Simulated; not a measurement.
# SiGe: one candidate of a structure search, part 2 of 2

The task: take a trial cell of SiGe to zero force and stress.

DFT PBE, scalar-relativistic, plane waves, PAW. Earlier steps stand in the parts before.

### Step 4. Changed: ecutrho_ratio 8, eigensolver.kind davidson

Input file input.yaml:

```yaml
crystal:
  lattice:
    - [2.89969587, 0.0, 0.0]
    - [0.0, 2.89969587, 0.0]
    - [0.0, 0.0, 4.10078923]
  atoms:
    - { symbol: Si, position: [0.0, 0.0, 0.0] }
    - { symbol: Ge, position: [0.5, 0.5, 0.5] }
basis:
  ecutwfc: 420
  ecutrho_ratio: 8
kpoints:
  mp_grid: { grid: [20, 20, 14] }
hamiltonian:
  xc: pbe
scf:
  occupations: { method: gaussian, width: 0.1 }
  eigensolver: { kind: davidson }
output:
  forces: true
  eigenvalues: true
  stress: true
relax:
  adjacent_minimum: "off"
  f_tol: 0.01
  max_steps: 80
  cell: { stress_tol: 0.05 }
```

The run is started by

```bash
$ dft run input.yaml --threads 1 --pin off --max-ram 2560MiB --backend cpu --events-out ev --progress --plain --runs-dir out
```

Log:

```text
Warning: RAYON_NUM_THREADS=1 ignored (pool sized by the plan → 1); use --threads N
Engine: dft, x86_64-unknown-linux-gnu
Pseudopotentials: kind: paw
Pseudopotential: Si, paw, valence charge 4, recommended cutoff 420 eV (normal), Si.paw
Pseudopotential: Ge, paw, valence charge 14, recommended cutoff 420 eV (normal), Ge.paw
Functional definition: PBE
  parameter kappa = 0.804
  parameter beta = 0.06672455060314922
  exchange = pbe_x(kappa = kappa, mu = beta*pi^2/3)
  correlation = pbe_c(beta = beta)
Crystal: 2 atoms, lattice volume = 34.480 Å³
Basis set: ecut = 420 eV, 673 PW (Γ), exchange–correlation on 60×60×80 points (8 copies of the dense FFT grid, shifted against one another)
Bands: 13, of which v1, the nominal top of the filled ones, is band 9 counted from 1 (8 counted from 0)
Symmetry: 16 space group operations
Space group: P4/mmm (ITA 123), of the structure as read, at distance tolerance 3.3e-5 Å
k-points: 528 of 5600
Non-local potential: Si, projectors of the file, l = 0: 2, l = 1: 2, l = 2: 2
Non-local potential: Ge, projectors of the file, l = 0: 2, l = 1: 2, l = 2: 3, l = 3: 1
PAW form: soft (Blöchl's): semilocal exchange-correlation on the pseudo side does not see the compensation charge
PAW one-centre angular grid: Si, 110 points (default); XC on 64 Gauss nodes
PAW one-centre angular grid: Ge, 590 points (default); XC on 64 Gauss nodes
Initial density: superposition of atomic densities (neutral atoms: chi_scale 0, normalization atom), corrected by the library's trained network
Initial wavefunctions: pseudopotential atomic-orbital guess
Functional: x = pbe(κ = 0.804, μ = 0.2195149727645171), c = pbe(β = 0.06672455060314922)
SCF iter   1: F=—  HF=-4929.758930 eV  |F-HF|=—  |Δ(HF+E_count)|=         —  Δρ=9.89e-4  dr2=1.44e-4  ethr=1.77e-3  ⟨swp⟩=8.0  Hψ=69105  notcnv=0
automatic band count: the SCF goes on with 17 bands, as 13 were too few: the levels above may hold too much charge
preconditioner: auto → none  [metal: Δε(μ)=0.007 eV  Ē_g=23.746 eV  σ=0.100 eV  W_gap=0.04  n_scr=6 (ndim 8)  ℏωp=26.8 eV  f_vac=0.000  D(μ)=0.87/eV (n_scr^D=2)  sad-step TF]
SCF iter   2: F=—  HF=-4929.759103 eV  |F-HF|=—  |Δ(HF+E_count)|=   1.73e-4  Δρ=5.76e-4  dr2=6.83e-5  ethr=8.02e-7  ⟨swp⟩=3.7  Hψ=19658  notcnv=0  defer=52
iter 3 solved again at ethr=1.89e-8 eV; its pass at ethr=3.79e-7 eV (dr2=3.41e-6 eV) is discarded
SCF iter   3: F=—  HF=-4929.759164 eV  |F-HF|=—  |Δ(HF+E_count)|=   6.17e-5  Δρ=1.45e-4  dr2=3.82e-6  ethr=1.89e-8  ⟨swp⟩=3.1  Hψ=31312  notcnv=0  defer=13
iter 4 did not close the SCF: its close was put off for the readings that it lacked (scf_convergence_deferred on its scf_iter line)
SCF iter   4: F=-4929.759161 eV  HF=-4929.759160 eV  |F-HF|=2.51e-7  |Δ(HF+E_count)|=   3.89e-6  Δρ=2.87e-5  dr2=5.66e-8  ethr=1.89e-8  ⟨swp⟩=3.0  Hψ=18285  notcnv=0  defer=7
iter 5 did not close the SCF: its close was put off for the readings that it lacked (scf_convergence_deferred on its scf_iter line)
SCF iter   5: F=-4929.759161 eV  HF=-4929.759161 eV  |F-HF|=1.51e-9  |Δ(HF+E_count)|=   2.60e-7  Δρ=2.66e-6  dr2=3.57e-9  ethr=3.15e-10  ⟨swp⟩=3.0  Hψ=16010  notcnv=0  defer=3
SCF iter   6: F=-4929.759161 eV  HF=-4929.759161 eV  |F-HF|=1.49e-10  |Δ(HF+E_count)|=  4.37e-10  Δρ=8.48e-7  dr2=1.47e-10  ethr=1.98e-11  ⟨swp⟩=3.0  Hψ=15446  notcnv=0  defer=5
the search or the solves at the SCF's close seem to have found levels that the self-consistency loop had missed (the run counts 3). By its estimate they hold under 1e-12 electrons; where the run keeps them, the occupations were computed again with them
SCF 1 converged in 6 iterations: F = -4929.759161 eV  dr2 = 1.47e-10
  Residual-converged pass: ⟨swp⟩=2.0  Hψ=13447  notcnv=0  max |occ|·‖R‖ = 6.6e-6 eV (tolerance 6.7e-6 eV)  dr2=1.40e-10  dr2_onsite=5.91e-11  max |Δocc| = 8.7e-10
relax step   1: F+E_penalty+E_count = -4929.75916075 eV  Δ(F+E_penalty+E_count) = +0.000e0 eV  max|allowed force component| = 1.456e-28 eV/Å  Δτ_max = 0.0000 Å  P = +0.357 GPa  Ω = 34.480 Å³  (6 SCF iters, dr2 threshold 1.00e-7 eV, accepted)
Crystal: 2 atoms, lattice volume = 34.708 Å³
Bands: 17, of which v1, the nominal top of the filled ones, is band 9 counted from 1 (8 counted from 0)
Initial density: handed on by an earlier stage of this run
Initial wavefunctions: those handed on with the density
iter 1 solved again at ethr=5.38e-7 eV; its pass at ethr=1.00e-1 eV (dr2=9.69e-5 eV) is discarded
SCF iter   1: F=—  HF=-4929.761375 eV  |F-HF|=—  |Δ(HF+E_count)|=         —  Δρ=5.09e-4  dr2=8.61e-5  ethr=5.38e-7  ⟨swp⟩=7.2  Hψ=58504  notcnv=2
preconditioner: auto → none  [metal: Δε(μ)=0.005 eV  Ē_g=23.706 eV  σ=0.100 eV  W_gap=0.03  n_scr=6 (ndim 8)  ℏωp=26.7 eV  f_vac=0.000  D(μ)=0.85/eV (n_scr^D=2)]
SCF iter   2: F=—  HF=-4929.761361 eV  |F-HF|=—  |Δ(HF+E_count)|=   1.42e-5  Δρ=2.29e-4  dr2=1.50e-5  ethr=4.78e-7  ⟨swp⟩=2.0  Hψ=13801  notcnv=0
iter 3 solved again at ethr=6.17e-10 eV; its pass at ethr=8.31e-8 eV (dr2=1.11e-7 eV) is discarded
iter 3 did not close the SCF: its close was put off for the readings that it lacked (scf_convergence_deferred on its scf_iter line)
SCF iter   3: F=-4929.761360 eV  HF=-4929.761360 eV  |F-HF|=6.19e-8  |Δ(HF+E_count)|=   1.05e-6  Δρ=2.23e-5  dr2=1.06e-7  ethr=6.17e-10  ⟨swp⟩=3.7  Hψ=32742  notcnv=0
iter 4 did not close the SCF: its close was put off for the readings that it lacked (scf_convergence_deferred on its scf_iter line)
SCF iter   4: F=-4929.761360 eV  HF=-4929.761360 eV  |F-HF|=3.30e-9  |Δ(HF+E_count)|=   1.43e-9  Δρ=9.30e-6  dr2=1.53e-8  ethr=5.89e-10  ⟨swp⟩=3.0  Hψ=17020  notcnv=0
iter 5 did not close the SCF: its close was put off for the readings that it lacked (scf_convergence_deferred on its scf_iter line)
SCF iter   5: F=-4929.761360 eV  HF=-4929.761360 eV  |F-HF|=9.99e-10  |Δ(HF+E_count)|=   2.41e-9  Δρ=2.27e-6  dr2=1.02e-9  ethr=8.48e-11  ⟨swp⟩=3.0  Hψ=17288  notcnv=0
SCF iter   6: F=-4929.761360 eV  HF=-4929.761360 eV  |F-HF|=1.18e-11  |Δ(HF+E_count)|=  1.81e-10  Δρ=1.78e-7  dr2=1.67e-11  ethr=5.66e-12  ⟨swp⟩=3.0  Hψ=17804  notcnv=0
SCF 2 converged in 6 iterations: F = -4929.761360 eV  dr2 = 1.67e-11
  Residual-converged pass: ⟨swp⟩=1.3  Hψ=9189  notcnv=0  max |occ|·‖R‖ = 9.4e-6 eV (tolerance 9.4e-6 eV)  dr2=1.66e-11  dr2_onsite=7.74e-13  max |Δocc| = 5.5e-12
relax step   2: F+E_penalty+E_count = -4929.76135980 eV  Δ(F+E_penalty+E_count) = -2.199e-3 eV  max|allowed force component| = 1.627e-30 eV/Å  Δτ_max = 0.0000 Å  P = -0.106 GPa  Ω = 34.708 Å³  energy of the carried Pulay correction = -4.691e-5 eV  (6 SCF iters, dr2 threshold 2.00e-7 eV, accepted)
Crystal: 2 atoms, lattice volume = 34.617 Å³
Basis set: ecut = 420 eV, 657 PW (Γ), exchange–correlation on 60×60×80 points (8 copies of the dense FFT grid, shifted against one another)
iter 1 solved again at ethr=2.64e-7 eV; its pass at ethr=1.00e-1 eV (dr2=4.75e-5 eV) is discarded
SCF iter   1: F=—  HF=-4929.761609 eV  |F-HF|=—  |Δ(HF+E_count)|=         —  Δρ=3.51e-4  dr2=3.48e-5  ethr=2.64e-7  ⟨swp⟩=7.5  Hψ=59096  notcnv=3
preconditioner: auto → none  [metal: Δε(μ)=0.004 eV  Ē_g=23.721 eV  σ=0.100 eV  W_gap=0.02  n_scr=6 (ndim 8)  ℏωp=26.8 eV  f_vac=0.000  D(μ)=0.85/eV (n_scr^D=2)]
SCF iter   2: F=—  HF=-4929.761604 eV  |F-HF|=—  |Δ(HF+E_count)|=   5.33e-6  Δρ=1.61e-4  dr2=7.05e-6  ethr=1.94e-7  ⟨swp⟩=2.0  Hψ=13791  notcnv=0
iter 3 solved again at ethr=1.44e-10 eV; its pass at ethr=3.92e-8 eV (dr2=2.59e-8 eV) is discarded
iter 3 did not close the SCF: its close was put off for the readings that it lacked (scf_convergence_deferred on its scf_iter line)
SCF iter   3: F=-4929.761603 eV  HF=-4929.761603 eV  |F-HF|=1.77e-9  |Δ(HF+E_count)|=   3.35e-7  Δρ=1.13e-5  dr2=2.66e-8  ethr=1.44e-10  ⟨swp⟩=4.0  Hψ=34687  notcnv=0
iter 4 did not close the SCF: its close was put off for the readings that it lacked (scf_convergence_deferred on its scf_iter line)
SCF iter   4: F=-4929.761603 eV  HF=-4929.761603 eV  |F-HF|=2.20e-9  |Δ(HF+E_count)|=   5.05e-9  Δρ=4.02e-6  dr2=2.81e-9  ethr=1.44e-10  ⟨swp⟩=3.0  Hψ=16512  notcnv=0
iter 5 did not close the SCF: its close was put off for the readings that it lacked (scf_convergence_deferred on its scf_iter line)
SCF iter   5: F=-4929.761603 eV  HF=-4929.761603 eV  |F-HF|=3.35e-10  |Δ(HF+E_count)|=  3.00e-10  Δρ=9.27e-7  dr2=4.25e-10  ethr=1.56e-11  ⟨swp⟩=3.0  Hψ=17815  notcnv=0
SCF iter   6: F=-4929.761603 eV  HF=-4929.761603 eV  |F-HF|=1.27e-11  |Δ(HF+E_count)|=  1.06e-10  Δρ=2.13e-7  dr2=1.93e-11  ethr=2.36e-12  ⟨swp⟩=2.3  Hψ=13967  notcnv=0
the search or the solves at the SCF's close seem to have found levels that the self-consistency loop had missed (the run counts 1). By its estimate they hold under 1e-12 electrons; where the run keeps them, the occupations were computed again with them
SCF 3 converged in 6 iterations: F = -4929.761603 eV  dr2 = 1.93e-11
  Residual-converged pass: ⟨swp⟩=1.9  Hψ=9921  notcnv=0  max |occ|·‖R‖ = 9.4e-6 eV (tolerance 9.4e-6 eV)  dr2=1.87e-11  dr2_onsite=2.99e-12  max |Δocc| = 2.0e-12
relax step   3: F+E_penalty+E_count = -4929.76160324 eV  Δ(F+E_penalty+E_count) = -2.434e-4 eV  max|allowed force component| = 1.590e-30 eV/Å  Δτ_max = 0.0000 Å  P = +0.106 GPa  Ω = 34.617 Å³  energy of the carried Pulay correction = -3.022e-5 eV  (6 SCF iters, dr2 threshold 2.00e-7 eV, accepted)
Crystal: 2 atoms, lattice volume = 34.667 Å³
iter 1 solved again at ethr=8.05e-8 eV; its pass at ethr=1.00e-1 eV (dr2=1.45e-5 eV) is discarded
SCF iter   1: F=—  HF=-4929.761660 eV  |F-HF|=—  |Δ(HF+E_count)|=         —  Δρ=9.61e-5  dr2=2.53e-6  ethr=8.05e-8  ⟨swp⟩=8.3  Hψ=52083  notcnv=0
preconditioner: auto → none  [metal: Δε(μ)=0.010 eV  Ē_g=23.713 eV  σ=0.100 eV  W_gap=0.05  n_scr=6 (ndim 8)  ℏωp=26.8 eV  f_vac=0.000  D(μ)=0.84/eV (n_scr^D=2)]
SCF iter   2: F=—  HF=-4929.761658 eV  |F-HF|=—  |Δ(HF+E_count)|=   1.70e-6  Δρ=4.50e-5  dr2=5.17e-7  ethr=1.40e-8  ⟨swp⟩=2.0  Hψ=13792  notcnv=0
iter 3 solved again at ethr=1.61e-11 eV; its pass at ethr=2.87e-9 eV (dr2=2.90e-9 eV) is discarded
iter 3 did not close the SCF: its close was put off for the readings that it lacked (scf_convergence_deferred on its scf_iter line)
SCF iter   3: F=-4929.761658 eV  HF=-4929.761658 eV  |F-HF|=6.58e-9  |Δ(HF+E_count)|=   6.41e-9  Δρ=3.92e-6  dr2=2.89e-9  ethr=1.61e-11  ⟨swp⟩=3.8  Hψ=33052  notcnv=0
iter 4 did not close the SCF: its close was put off for the readings that it lacked (scf_convergence_deferred on its scf_iter line)
SCF iter   4: F=-4929.761658 eV  HF=-4929.761658 eV  |F-HF|=8.28e-11  |Δ(HF+E_count)|=   2.75e-9  Δρ=2.09e-6  dr2=9.05e-10  ethr=1.61e-11  ⟨swp⟩=3.0  Hψ=17530  notcnv=0
iter 5 did not close the SCF: its close was put off for the readings that it lacked (scf_convergence_deferred on its scf_iter line)
SCF iter   5: F=-4929.761658 eV  HF=-4929.761658 eV  |F-HF|=2.00e-11  |Δ(HF+E_count)|=  2.16e-10  Δρ=2.50e-7  dr2=3.10e-11  ethr=5.03e-12  ⟨swp⟩=2.0  Hψ=13817  notcnv=0
SCF iter   6: F=-4929.761658 eV  HF=-4929.761658 eV  |F-HF|=2.73e-12  |Δ(HF+E_count)|=  4.55e-12  Δρ=8.39e-8  dr2=2.14e-12  ethr=1.00e-12  ⟨swp⟩=2.0  Hψ=13792  notcnv=0
the search or the solves at the SCF's close seem to have found levels that the self-consistency loop had missed (the run counts 1). By its estimate they hold under 1e-12 electrons; where the run keeps them, the occupations were computed again with them
SCF 4 converged in 6 iterations: F = -4929.761658 eV  dr2 = 2.14e-12
  Residual-converged pass: ⟨swp⟩=1.1  Hψ=9035  notcnv=0  max |occ|·‖R‖ = 7.8e-6 eV (tolerance 7.8e-6 eV)  dr2=2.15e-12  dr2_onsite=1.28e-12  max |Δocc| = 6.2e-13
relax step   4: F+E_penalty+E_count = -4929.76165823 eV  Δ(F+E_penalty+E_count) = -5.498e-5 eV  max|allowed force component| = 7.889e-31 eV/Å  Δτ_max = 0.0000 Å  P = -0.003 GPa  Ω = 34.667 Å³  energy of the carried Pulay correction = -3.974e-5 eV  (6 SCF iters, dr2 threshold 1.37e-7 eV, accepted)
Initial wavefunctions: pseudopotential atomic-orbital guess (no wavefunctions were taken with the density)
iter 1 solved again at ethr=6.72e-8 eV; its pass at ethr=1.00e-1 eV (dr2=1.21e-5 eV) is discarded
SCF iter   1: F=—  HF=-4929.761703 eV  |F-HF|=—  |Δ(HF+E_count)|=         —  Δρ=4.80e-5  dr2=1.10e-8  ethr=6.72e-8  ⟨swp⟩=10.1  Hψ=79749  notcnv=2
preconditioner: auto → none  [metal: Δε(μ)=0.009 eV  Ē_g=23.712 eV  σ=0.100 eV  W_gap=0.05  n_scr=6 (ndim 8)  ℏωp=26.8 eV  f_vac=0.000  D(μ)=0.84/eV (n_scr^D=2)]
SCF iter   2: F=—  HF=-4929.761705 eV  |F-HF|=—  |Δ(HF+E_count)|=   2.24e-6  Δρ=2.41e-5  dr2=3.00e-9  ethr=6.10e-11  ⟨swp⟩=3.3  Hψ=16916  notcnv=0
iter 3 solved again at ethr=1.00e-12 eV; its pass at ethr=1.66e-11 eV (dr2=8.78e-11 eV) is discarded
SCF iter   3: F=—  HF=-4929.761706 eV  |F-HF|=—  |Δ(HF+E_count)|=   1.19e-6  Δρ=2.35e-6  dr2=8.90e-11  ethr=1.00e-12  ⟨swp⟩=2.7  Hψ=30878  notcnv=0
iter 4 did not close the SCF: its close was put off for the readings that it lacked (scf_convergence_deferred on its scf_iter line)
SCF iter   4: F=-4929.761706 eV  HF=-4929.761706 eV  |F-HF|=2.09e-11  |Δ(HF+E_count)|=   1.09e-8  Δρ=1.82e-7  dr2=2.61e-12  ethr=1.00e-12  ⟨swp⟩=3.0  Hψ=16686  notcnv=0
iter 5 did not close the SCF: its close was put off for the readings that it lacked (scf_convergence_deferred on its scf_iter line)
SCF iter   5: F=-4929.761706 eV  HF=-4929.761706 eV  |F-HF|=5.46e-12  |Δ(HF+E_count)|=  1.82e-11  Δρ=3.57e-8  dr2=5.16e-14  ethr=1.00e-12  ⟨swp⟩=2.0  Hψ=13792  notcnv=0
iter 6 did not close the SCF: its close was put off for the readings that it lacked (scf_convergence_deferred on its scf_iter line)
SCF iter   6: F=-4929.761706 eV  HF=-4929.761706 eV  |F-HF|=9.09e-13  |Δ(HF+E_count)|=  1.82e-12  Δρ=4.94e-9  dr2=3.09e-15  ethr=1.00e-12  ⟨swp⟩=2.0  Hψ=13792  notcnv=0
iter 7 did not close the SCF: its close was put off for the readings that it lacked (scf_convergence_deferred on its scf_iter line)
SCF iter   7: F=-4929.761706 eV  HF=-4929.761706 eV  |F-HF|=0.00e0  |Δ(HF+E_count)|=    0.00e0  Δρ=1.92e-9  dr2=5.55e-16  ethr=1.00e-12  ⟨swp⟩=2.0  Hψ=13792  notcnv=0
SCF iter   8: F=-4929.761706 eV  HF=-4929.761706 eV  |F-HF|=1.82e-12  |Δ(HF+E_count)|=  1.82e-12  Δρ=4.01e-10  dr2=2.20e-17  ethr=1.00e-12  ⟨swp⟩=2.0  Hψ=13792  notcnv=0
SCF 5 converged in 8 iterations: F = -4929.761706 eV  dr2 = 2.20e-17
  Residual-converged pass: ⟨swp⟩=3.0  Hψ=17345  notcnv=0  max |occ|·‖R‖ = 9.9e-9 eV (tolerance 1.0e-8 eV)  dr2=1.62e-17  dr2_onsite=7.90e-18  max |Δocc| = 7.5e-13
relax step   5: F+E_penalty+E_count = -4929.76170616 eV  Δ(F+E_penalty+E_count) = -4.793e-5 eV  max|allowed force component| = 3.944e-30 eV/Å  Δτ_max = 0.0000 Å  P = -0.002 GPa  Ω = 34.667 Å³  stress off target by 1.20e-2 GPa  SCF on the basis re-selected at this cell (its energy is not comparable with the rows above)  (8 SCF iters)
basis re-selected at this cell: Δ(F+E_penalty+E_count) = -4.793e-5 eV, ΔP = +0.001 GPa vs the last step (what re-selecting the basis moved, of the pressure what is left beyond the Pulay correction that the steps carried, after the strain that the cell walked since its last selection, with what the two solves' SCF thresholds leave and, on support functions, any second-order correction that the steps lacked; it is no measure of the basis error at this ecutwfc). This SCF's stress stands 1.20e-2 GPa from its target on what of the cell is left free (relax.cell.stress_tol is 5.00e-2 GPa) and its largest allowed force component is 3.94e-30 eV/Å (relax.f_tol is 1.00e-2 eV/Å): within both
SCF converged after 8 iterations
Free energy (F): -4929.761706 eV
Harris-Foulkes:  -4929.761706 eV  (|F-HF|=1.82e-12)
Internal energy: -4929.757522 eV  (E = F + TS)
E sigma→0 (E₀):  -4929.759614 eV
Entropy (-TS):   -0.004184 eV (-2.092 meV/atom)
Fermi energy:    10.438236 eV
--- Per-component energies (eV) ---
  E_band       = -102.499227
  E_kinetic    = 149.127463
  E_local      = -2442.318422  (includes V_loc(G=0)·N_el)
  E_nonlocal   = 441.003095
  E_hartree    = 1084.553474
  E_xc         = -130.983145
  E_vxc        = -111.463123  (∫ρ·V_xc dr)
  E_paw        = -2528.197806  (= ΣΔE_a)
  E_vpaw       = -307.955199  (= ΣTr[D̂ρ^β])
  E_aug_tail   = 0.000011  (compensation charges beyond the density's cutoff)
  E_ewald      = -1502.942192
  E_smearing   = -0.004184  (= −TS)
  E_closure    = 0.000000  (closes the sum)
  Σ components = -4929.761706   (vs F -4929.761706, Δ=0.00e0)
--- Forces (eV/Å), atoms counted from 1 ---
  atom   1  Si     0.00000000    -0.00000000     0.00000000
  atom   2  Ge     0.00000000     0.00000000     0.00000000
  max |Σ_I F_I| component: 7.89e-30 eV/Å
--- Stress (GPa, compression-positive) ---
       -0.008789      -0.000000       0.000000
       -0.000000      -0.008789       0.000000
        0.000000       0.000000       0.011989
  P = ⅓ Tr σ = -0.0019 GPa (-0.019 kbar)
--- Band table (eV; the first three rows and the last of 528) ---
  k-point 0: bands = ["-14.3874", "-14.3271", "-14.2779", "-14.2779", "-14.2652", "-2.9961", "5.7848", "6.0102", "12.9325", "12.9325", "15.7637", "16.3460", "19.8985", "19.9392", "19.9392", "22.8967", "22.8967"]
  k-point 1: bands = ["-14.3874", "-14.3268", "-14.2780", "-14.2780", "-14.2652", "-2.9507", "4.7055", "7.1603", "12.9767", "12.9767", "15.8017", "16.3988", "19.5878", "19.5878", "19.7585", "23.2313", "23.3007"]
  k-point 2: bands = ["-14.3873", "-14.3260", "-14.2781", "-14.2781", "-14.2651", "-2.8148", "3.5985", "8.4769", "13.1093", "13.1093", "15.9146", "16.5587", "18.8422", "18.8422", "19.3683", "22.3733", "24.1991"]
  k-point 527: bands = ["-14.3459", "-14.3170", "-14.3170", "-14.2598", "-14.2204", "5.6543", "6.7766", "7.8864", "7.8864", "8.0928", "8.0928", "9.4005", "9.7630", "23.9592", "24.3120", "24.5368", "24.5368"]
--- Relaxed structure (4 steps of the walk, 4 accepted, 1 SCFs on fresh bases) ---
  F+E_penalty+E_count = -4929.76170616 eV   max|allowed force component| = 3.944e-30 eV/Å   (the final SCF, on the basis selected at the relaxed cell)
  cell:  # Å, volume = 34.6668 Å³
    - [2.9273406410280027, 6.176910665305154e-33, -2.470764266122062e-32]
    - [5.8337489616770894e-33, 2.9273406410280027, -4.954397096130176e-33]
    - [-3.4941883378901404e-32, -7.006575573373459e-33, 4.045451787084741]
  atoms:
    - { symbol: Si, position: [4.786466416227614e-34, 8.529308675844315e-36, 2.9353037860032183e-36] }
    - { symbol: Ge, position: [0.5, 0.5, 0.5] }
```

It took 76 s on 1 thread of Intel Xeon Platinum 8488C (Sapphire Rapids), shared host; peak memory 0.54 GiB.

| run | ending | energy change | pressure (GPa) | gap (eV) | force (eV/Å) | cycles | time |
| --- | --- | --- | --- | --- | --- | --- | --- |
| step 3 | converged | 0 | 0.0 | 0.00 | 0.00 | - | 60 s |
| variant | converged | 0.0 meV/atom | 0.0 | 0.00 | 0.00 | - | 76 s |

Changing the numerical grids and solver leaves the energy as it was (0.0 meV/atom).

### Step 5. What came out

What follows sums up all 2 parts. Changes of volume or cell count from the first structure of part 1.

| quantity | value |
| --- | --- |
| symmetry at the end (tolerance 0.05 Å) | space group P4/mmm (No. 123) |
| conventional cell | a = 2.927 Å, b = 2.927 Å, c = 4.045 Å, α = 90.00°, β = 90.00°, γ = 90.00° |
| volume | 17.33 Å³/atom |
| energy over the elements | +0.52 eV/atom |
| gap on the mesh | none (metal) |

**Reading.** The space group P4/mmm (No. 123) is kept, and the volume per atom grows by 0.5 % from the first guess. With a positive formation energy it can't be a ground state. No finished test with a distortion of lower symmetry is shown, so the end may be a saddle point.
